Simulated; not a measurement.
# H6C2 in a box: relaxing the atoms

The task, for H6C2 in a box: one run (relaxing the atoms).

Computed with an electronic-structure code (DFT PBE, scalar-relativistic, plane waves, PAW, unless a step's input says otherwise).

## (1) The system as given

It takes space group P2/m (No. 10, monoclinic). The conventional cell has a = 12.000 Å, b = 12.000 Å, c = 13.000 Å, α = 90.00°, β = 90.00°, γ = 90.00°. Around C (site symmetry m) lie 3 H at 1.09 Å. H (site symmetry m) has 1 C at 1.09 Å as nearest neighbours. H (site symmetry 1) has 1 C at 1.09 Å as nearest neighbours.

Structure file:

```
CELL_PARAMETERS angstrom
13.00000 0.00000 0.00000
0.00000 12.00000 0.00000
0.00000 0.00000 12.00000
ATOMIC_POSITIONS crystal
C 0.44137 0.50000 0.50000
C 0.55863 0.50000 0.50000
H 0.41098 0.58491 0.50000
H 0.41098 0.45754 0.42646
H 0.41098 0.45754 0.57354
H 0.58902 0.41509 0.50000
H 0.58902 0.54246 0.42646
H 0.58902 0.54246 0.57354
```

## (2) Relaxing the atoms: H6C2 in a box, no spin

Contents of input.yaml:

```yaml
crystal:
  lattice:
    - [13.0, 0.0, 0.0]
    - [0.0, 12.0, 0.0]
    - [0.0, 0.0, 12.0]
  atoms:
    - { symbol: C, position: [0.4413685385, 0.5, 0.5] }
    - { symbol: C, position: [0.5586314615, 0.5, 0.5] }
    - { symbol: H, position: [0.4109823846, 0.5849130833, 0.5] }
    - { symbol: H, position: [0.4109823846, 0.4575434167, 0.4264630833] }
    - { symbol: H, position: [0.4109823846, 0.4575434167, 0.5735369167] }
    - { symbol: H, position: [0.5890176154, 0.4150869167, 0.5] }
    - { symbol: H, position: [0.5890176154, 0.5424565833, 0.4264630833] }
    - { symbol: H, position: [0.5890176154, 0.5424565833, 0.5735369167] }
  symmetry: { tolerance: 0.001 }
scf:
  occupations: { method: fixed }
output:
  forces: true
  stress: false
hamiltonian:
  xc: pbe
kpoints:
  mp_grid: { grid: [1, 1, 1] }
relax:
  f_tol: 0.005
```

Started as:

```bash
$ dft run input.yaml --threads 8 --pin off --max-ram 20480MiB --backend cpu --events-out ev --progress --plain --runs-dir out
```

What it wrote:

```text
Warning: RAYON_NUM_THREADS=8 ignored (pool sized by the plan → 8); use --threads N
Engine: dft, x86_64-unknown-linux-gnu
Pseudopotentials: kind: paw
Pseudopotential: C, paw, valence charge 4, recommended cutoff 420 eV (normal), C.paw
Pseudopotential: H, paw, valence charge 1, recommended cutoff 420 eV (normal), H.paw
Functional definition: PBE
  parameter kappa = 0.804
  parameter beta = 0.06672455060314922
  exchange = pbe_x(kappa = kappa, mu = beta*pi^2/3)
  correlation = pbe_c(beta = beta)
Crystal: 8 atoms, lattice volume = 1872.000 Å³
Basis set: ecut = 420 eV, 36635 PW (Γ), exchange–correlation on 180×162×162 points (8 copies of the dense FFT grid, shifted against one another)
Bands: 15, of which v1, the nominal top of the filled ones, is band 7 counted from 1 (6 counted from 0)
Symmetry: 4 space group operations
Space group: P2/m (ITA 10), of the structure as read, at distance tolerance 1.2e-2 Å
k-points: 1
Non-local potential: C, projectors of the file, l = 0: 2, l = 1: 2, l = 2: 1
Non-local potential: H, projectors of the file, l = 0: 2, l = 1: 1
PAW form: soft (Blöchl's): semilocal exchange-correlation on the pseudo side does not see the compensation charge
PAW one-centre angular grid: C, 110 points (default); XC on 64 Gauss nodes
PAW one-centre angular grid: H, 110 points (default); XC on 64 Gauss nodes
Initial density: superposition of atomic densities (neutral atoms: chi_scale 0, normalization atom), corrected by the library's trained network
Initial wavefunctions: pseudopotential atomic-orbital guess
Functional: x = pbe(κ = 0.804, μ = 0.2195149727645171), c = pbe(β = 0.06672455060314922)
SCF iter   1: F=—  HF=-598.861250 eV  |F-HF|=—  |Δ(HF+E_count)|=         —  Δρ=1.04e-3  dr2=6.44e-2  ethr=1.77e-3  ⟨swp⟩=5.0  Hψ=77  notcnv=0  defer=5
preconditioner: auto → Resta (q_TF=auto, 1.207 Å⁻¹)  ε∞=1.1  [insulator: Δε(μ)=7.648 eV  Ē_g=10.809 eV  n_scr=56 (ndim 8)  ℏωp=3.0 eV  f_vac=0.869  ε∞_Penn≈1.1  vacuum switching on, ρ_ref=8.5e-3 e/Å³]
SCF iter   2: F=—  HF=-598.852857 eV  |F-HF|=—  |Δ(HF+E_count)|=   8.39e-3  Δρ=6.38e-4  dr2=9.16e-3  ethr=4.60e-4  ⟨swp⟩=2.0  Hψ=31  notcnv=0  defer=6
SCF iter   3: F=—  HF=-598.857108 eV  |F-HF|=—  |Δ(HF+E_count)|=   4.25e-3  Δρ=1.52e-4  dr2=1.38e-3  ethr=6.55e-5  ⟨swp⟩=3.0  Hψ=23  notcnv=0  defer=5
automatic band count: iteration 3 solves 14 bands in place of 15: the levels show a gap, and the empty bands left out lie too high to hold charge; the band table lists the bands solved (type scf.n_extra_bands for more)
SCF iter   4: F=—  HF=-598.859638 eV  |F-HF|=—  |Δ(HF+E_count)|=   2.53e-3  Δρ=6.74e-5  dr2=2.61e-4  ethr=9.86e-6  ⟨swp⟩=5.0  Hψ=21  notcnv=0  defer=5
SCF iter   5: F=—  HF=-598.860538 eV  |F-HF|=—  |Δ(HF+E_count)|=   9.00e-4  Δρ=1.68e-5  dr2=1.22e-5  ethr=1.87e-6  ⟨swp⟩=6.0  Hψ=27  notcnv=0  defer=5
SCF iter   6: F=—  HF=-598.860661 eV  |F-HF|=—  |Δ(HF+E_count)|=   1.23e-4  Δρ=2.71e-6  dr2=3.57e-7  ethr=4.46e-9  ⟨swp⟩=3.0  Hψ=58  notcnv=0
SCF iter   7: F=-598.860665 eV  HF=-598.860665 eV  |F-HF|=2.43e-8  |Δ(HF+E_count)|=   3.71e-6  Δρ=2.51e-7  dr2=3.79e-9  ethr=2.55e-9  ⟨swp⟩=3.0  Hψ=49  notcnv=0
SCF 1 converged in 7 iterations: F = -598.860665 eV  dr2 = 3.79e-9
relax step   1: F+E_penalty+E_count = -598.86066492 eV  Δ(F+E_penalty+E_count) = +0.000e0 eV  max|allowed force component| = 1.586e-1 eV/Å  Δτ_max = 0.0000 Å  (7 SCF iters, dr2 threshold 6.25e-7 eV, accepted)
Initial density: handed on by an earlier stage of this run
Initial wavefunctions: those handed on with the density
iter 1 solved again at ethr=2.11e-5 eV; its pass at ethr=3.10e-3 eV (dr2=2.95e-3 eV) is discarded
SCF iter   1: F=—  HF=-598.864789 eV  |F-HF|=—  |Δ(HF+E_count)|=         —  Δρ=3.82e-4  dr2=2.54e-3  ethr=2.11e-5  ⟨swp⟩=3.0  Hψ=50  notcnv=0  defer=1
automatic band count: iteration 1 solves 10 bands in place of 15: the levels show a gap, and the empty bands left out lie too high to hold charge; the band table lists the bands solved (type scf.n_extra_bands for more)
preconditioner: auto → Resta (q_TF=auto, 1.207 Å⁻¹)  ε∞=1.1  [insulator: Δε(μ)=7.517 eV  Ē_g=11.338 eV  n_scr=56 (ndim 8)  ℏωp=3.2 eV  f_vac=0.920  ε∞_Penn≈1.1  vacuum switching on, ρ_ref=9.3e-3 e/Å³]
SCF iter   2: F=—  HF=-598.864171 eV  |F-HF|=—  |Δ(HF+E_count)|=   6.18e-4  Δρ=1.24e-4  dr2=2.06e-4  ethr=1.81e-5  ⟨swp⟩=2.0  Hψ=18  notcnv=0  defer=1
SCF iter   3: F=—  HF=-598.864177 eV  |F-HF|=—  |Δ(HF+E_count)|=   5.64e-6  Δρ=6.60e-5  dr2=2.72e-5  ethr=1.47e-6  ⟨swp⟩=2.0  Hψ=16  notcnv=0  defer=1
SCF iter   4: F=-598.864190 eV  HF=-598.864190 eV  |F-HF|=4.04e-7  |Δ(HF+E_count)|=   1.33e-5  Δρ=7.73e-6  dr2=4.45e-7  ethr=1.12e-8  ⟨swp⟩=4.0  Hψ=43  notcnv=0
SCF 2 converged in 4 iterations: F = -598.864190 eV  dr2 = 4.45e-7
relax step   2: F+E_penalty+E_count = -598.86419041 eV  Δ(F+E_penalty+E_count) = -3.525e-3 eV  max|allowed force component| = 6.539e-2 eV/Å  Δτ_max = 0.0069 Å  (4 SCF iters, dr2 threshold 1.57e-6 eV, accepted)
SCF iter   1: F=—  HF=-598.864596 eV  |F-HF|=—  |Δ(HF+E_count)|=         —  Δρ=1.50e-4  dr2=3.93e-4  ethr=1.96e-5  ⟨swp⟩=2.0  Hψ=35  notcnv=0  defer=1
automatic band count: iteration 1 solves 10 bands in place of 15: the levels show a gap, and the empty bands left out lie too high to hold charge; the band table lists the bands solved (type scf.n_extra_bands for more)
preconditioner: auto → Resta (q_TF=auto, 1.207 Å⁻¹)  ε∞=1.1  [insulator: Δε(μ)=7.529 eV  Ē_g=11.359 eV  n_scr=56 (ndim 8)  ℏωp=3.2 eV  f_vac=0.920  ε∞_Penn≈1.1  vacuum switching on, ρ_ref=9.4e-3 e/Å³]
SCF iter   2: F=—  HF=-598.864510 eV  |F-HF|=—  |Δ(HF+E_count)|=   8.65e-5  Δρ=4.57e-5  dr2=3.07e-5  ethr=2.81e-6  ⟨swp⟩=2.0  Hψ=26  notcnv=0  defer=1
SCF iter   3: F=—  HF=-598.864534 eV  |F-HF|=—  |Δ(HF+E_count)|=   2.43e-5  Δρ=2.35e-5  dr2=3.45e-6  ethr=2.19e-7  ⟨swp⟩=2.0  Hψ=16  notcnv=0  defer=1
SCF iter   4: F=-598.864537 eV  HF=-598.864537 eV  |F-HF|=1.41e-7  |Δ(HF+E_count)|=   2.70e-6  Δρ=3.58e-6  dr2=9.55e-8  ethr=1.91e-9  ⟨swp⟩=4.0  Hψ=39  notcnv=0
SCF 3 converged in 4 iterations: F = -598.864537 eV  dr2 = 9.55e-8
relax step   3: F+E_penalty+E_count = -598.86453709 eV  Δ(F+E_penalty+E_count) = -3.467e-4 eV  max|allowed force component| = 1.163e-2 eV/Å  Δτ_max = 0.0023 Å  (4 SCF iters, dr2 threshold 2.67e-7 eV, accepted)
SCF iter   1: F=—  HF=-598.864570 eV  |F-HF|=—  |Δ(HF+E_count)|=         —  Δρ=5.43e-6  dr2=2.43e-7  ethr=4.26e-8  ⟨swp⟩=2.0  Hψ=31  notcnv=0  defer=1
automatic band count: iteration 1 solves 10 bands in place of 15: the levels show a gap, and the empty bands left out lie too high to hold charge; the band table lists the bands solved (type scf.n_extra_bands for more)
preconditioner: auto → Resta (q_TF=auto, 1.207 Å⁻¹)  ε∞=1.1  [insulator: Δε(μ)=7.544 eV  Ē_g=11.382 eV  n_scr=56 (ndim 8)  ℏωp=3.2 eV  f_vac=0.920  ε∞_Penn≈1.1  vacuum switching on, ρ_ref=9.4e-3 e/Å³]
SCF iter   2: F=—  HF=-598.864539 eV  |F-HF|=—  |Δ(HF+E_count)|=   3.06e-5  Δρ=2.55e-6  dr2=4.56e-8  ethr=1.73e-9  ⟨swp⟩=3.0  Hψ=26  notcnv=0  defer=1
SCF iter   3: F=-598.864539 eV  HF=-598.864539 eV  |F-HF|=4.92e-11  |Δ(HF+E_count)|=   8.22e-8  Δρ=7.64e-7  dr2=1.16e-8  ethr=1.79e-10  ⟨swp⟩=4.0  Hψ=35  notcnv=0
SCF 4 converged in 3 iterations: F = -598.864539 eV  dr2 = 1.16e-8
relax step   4: F+E_penalty+E_count = -598.86453909 eV  Δ(F+E_penalty+E_count) = -1.996e-6 eV  max|allowed force component| = 5.192e-3 eV/Å  Δτ_max = 0.0001 Å  (3 SCF iters, accepted)
SCF iter   1: F=—  HF=-598.864570 eV  |F-HF|=—  |Δ(HF+E_count)|=         —  Δρ=4.83e-6  dr2=4.59e-7  ethr=1.30e-8  ⟨swp⟩=4.0  Hψ=39  notcnv=0  defer=1
automatic band count: iteration 1 solves 10 bands in place of 15: the levels show a gap, and the empty bands left out lie too high to hold charge; the band table lists the bands solved (type scf.n_extra_bands for more)
preconditioner: auto → Resta (q_TF=auto, 1.207 Å⁻¹)  ε∞=1.1  [insulator: Δε(μ)=7.543 eV  Ē_g=11.383 eV  n_scr=56 (ndim 8)  ℏωp=3.2 eV  f_vac=0.920  ε∞_Penn≈1.1  vacuum switching on, ρ_ref=9.4e-3 e/Å³]
SCF iter   2: F=—  HF=-598.864540 eV  |F-HF|=—  |Δ(HF+E_count)|=   3.08e-5  Δρ=1.53e-6  dr2=4.04e-8  ethr=3.28e-9  ⟨swp⟩=2.0  Hψ=24  notcnv=0  defer=1
SCF iter   3: F=-598.864540 eV  HF=-598.864540 eV  |F-HF|=1.18e-8  |Δ(HF+E_count)|=   4.44e-9  Δρ=7.54e-7  dr2=3.83e-9  ethr=1.79e-10  ⟨swp⟩=4.0  Hψ=34  notcnv=0
SCF 5 converged in 3 iterations: F = -598.864540 eV  dr2 = 3.83e-9
relax step   5: F+E_penalty+E_count = -598.86453964 eV  Δ(F+E_penalty+E_count) = -5.524e-7 eV  max|allowed force component| = 2.006e-4 eV/Å  Δτ_max = 0.0001 Å  (3 SCF iters, accepted)
SCF converged after 3 iterations
Free energy (F): -598.864540 eV
Harris-Foulkes:  -598.864540 eV  (|F-HF|=1.18e-8)
Internal energy: -598.864540 eV  (E = F + TS)
E sigma→0 (E₀):  -598.864540 eV
Fermi energy:    -7.968572 eV
--- Per-component energies (eV) ---
  E_band       = -157.226105
  E_kinetic    = 265.848501
  E_local      = -1671.958914  (includes V_loc(G=0)·N_el)
  E_nonlocal   = 64.171924
  E_hartree    = 695.844583
  E_xc         = -150.442277
  E_vxc        = -188.892599  (∫ρ·V_xc dr)
  E_paw        = -202.284611  (= ΣΔE_a)
  E_vpaw       = -18.076443  (= ΣTr[D̂ρ^β])
  E_aug_tail   = -0.008279  (compensation charges beyond the density's cutoff)
  E_ewald      = 399.964533
  E_smearing   = -0.000000  (= −TS)
  E_closure    = -0.000000  (closes the sum)
  Σ components = -598.864540   (vs F -598.864540, Δ=0.00e0)
--- Forces (eV/Å), atoms counted from 1 ---
  atom   1  C     -0.00001023    -0.00000101     0.00000000
  atom   2  C      0.00001023     0.00000101     0.00000000
  atom   3  H      0.00000436     0.00020059     0.00000000
  atom   4  H     -0.00000848    -0.00008812    -0.00016623
  atom   5  H     -0.00000848    -0.00008812     0.00016623
  atom   6  H     -0.00000436    -0.00020059     0.00000000
  atom   7  H      0.00000848     0.00008812    -0.00016623
  atom   8  H      0.00000848     0.00008812     0.00016623
  max |Σ_I F_I| component: 1.36e-20 eV/Å
--- Relaxed structure (5 steps of the walk, 5 accepted, 0 SCFs on fresh bases) ---
  F+E_penalty+E_count = -598.86453964 eV   max|allowed force component| = 2.006e-4 eV/Å
  atoms:
    - { symbol: C, position: [0.4412472180243934, 0.4999996755745335, 0.5] }
    - { symbol: C, position: [0.5587527819756067, 0.5000003244254665, 0.5] }
    - { symbol: H, position: [0.41032799916096485, 0.58520117202259, 0.5] }
    - { symbol: H, position: [0.41032749923092937, 0.4573993478787995, 0.42621359993310826] }
    - { symbol: H, position: [0.41032749923092937, 0.4573993478787995, 0.5737864000668916] }
    - { symbol: H, position: [0.5896720008390351, 0.41479882797740997, 0.5] }
    - { symbol: H, position: [0.5896725007690706, 0.5426006521212005, 0.42621359993310826] }
    - { symbol: H, position: [0.5896725007690706, 0.5426006521212005, 0.5737864000668916] }
```

It took 7.1 s on 8 threads of Intel Xeon Platinum 8259CL at 2.50GHz (Skylake/Cascade Lake), shared host; peak memory 0.96 GiB.

Step by step:

```csv
step,E - E(step 1) (eV/cell),largest force component (eV/Å)
1,0.0000,0.1586
2,-0.0035,0.0654
3,-0.0039,0.0116
4,-0.0039,0.0052
5,-0.0039,0.0002
```

Step 1 is the start.

## (3) Summary of results

```
step  energy (eV)  gap on the mesh (eV)   time
   2     -598.865                   n/a  7.1 s
```

The values hold for the settings typed; their convergence was not tested in this session.
